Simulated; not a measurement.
# CaS: the cost of one run

Computed with an electronic-structure code (DFT PBE, scalar-relativistic, plane waves, PAW, unless a step's input says otherwise).

## 1. The system as given

The structure is hexagonal, space group P6_3/mmc (No. 194). Conventional cell: a = 4.019 Å, b = 4.019 Å, c = 6.621 Å, α = 90.00°, β = 90.00°, γ = 120.00°. Ca (site symmetry -3m) is surrounded by 6 S at 2.85 Å. Around S (site symmetry -6m2) lie 6 Ca at 2.85 Å.

As a file:

```cif
data_structure
_symmetry_space_group_name_H-M 'P6_3/mmc'
_symmetry_Int_Tables_number 194
_cell_length_a 4.0185
_cell_length_b 4.0185
_cell_length_c 6.6208
_cell_angle_alpha 90.000
_cell_angle_beta 90.000
_cell_angle_gamma 120.000
_cell_volume 92.59
loop_
_atom_site_label
_atom_site_type_symbol
_atom_site_symmetry_multiplicity
_atom_site_Wyckoff_symbol
_atom_site_fract_x
_atom_site_fract_y
_atom_site_fract_z
_atom_site_occupancy
Ca1 Ca 2 a 0.00000 0.00000 0.00000 1
S1 S 2 d 0.33333 0.66667 0.75000 1
```

A structure generator made this guess: close-packed anion layers stacked AB|A, with sites between them filled layer by layer (P6_3/mmc, No. 194). The dimensions are guesses.

## 2. The guess as it stands, on a coarse mesh

Input file input.yaml:

```yaml
crystal:
  lattice:
    - [4.0185, 0.0, 0.0]
    - [-2.00925, 3.48012309, 0.0]
    - [0.0, 0.0, 6.62083892]
  atoms:
    - { symbol: Ca, position: [0.0, 0.0, 0.0] }
    - { symbol: Ca, position: [0.0, 0.0, 0.5] }
    - { symbol: S, position: [0.33333333, 0.66666667, 0.75] }
    - { symbol: S, position: [0.66666667, 0.33333333, 0.25] }
basis:
  ecutwfc: 420
kpoints:
  mp_grid: { grid: [6, 6, 4] }
hamiltonian:
  xc: pbe
scf:
  occupations: { method: gaussian, width: 0.1 }
  lower_state_search: "off"
output:
  forces: true
  stress: true
  eigenvalues: true
```

The run is started by

```
dft run input.yaml --threads 1 --pin off --max-ram 2048MiB --backend cpu --events-out ev --progress --plain --runs-dir out
```

Q: Estimate wall time and peak memory on 1 thread of Arm Neoverse V1, shared host.

About 2.1 s, with a peak of 0.32 GiB.
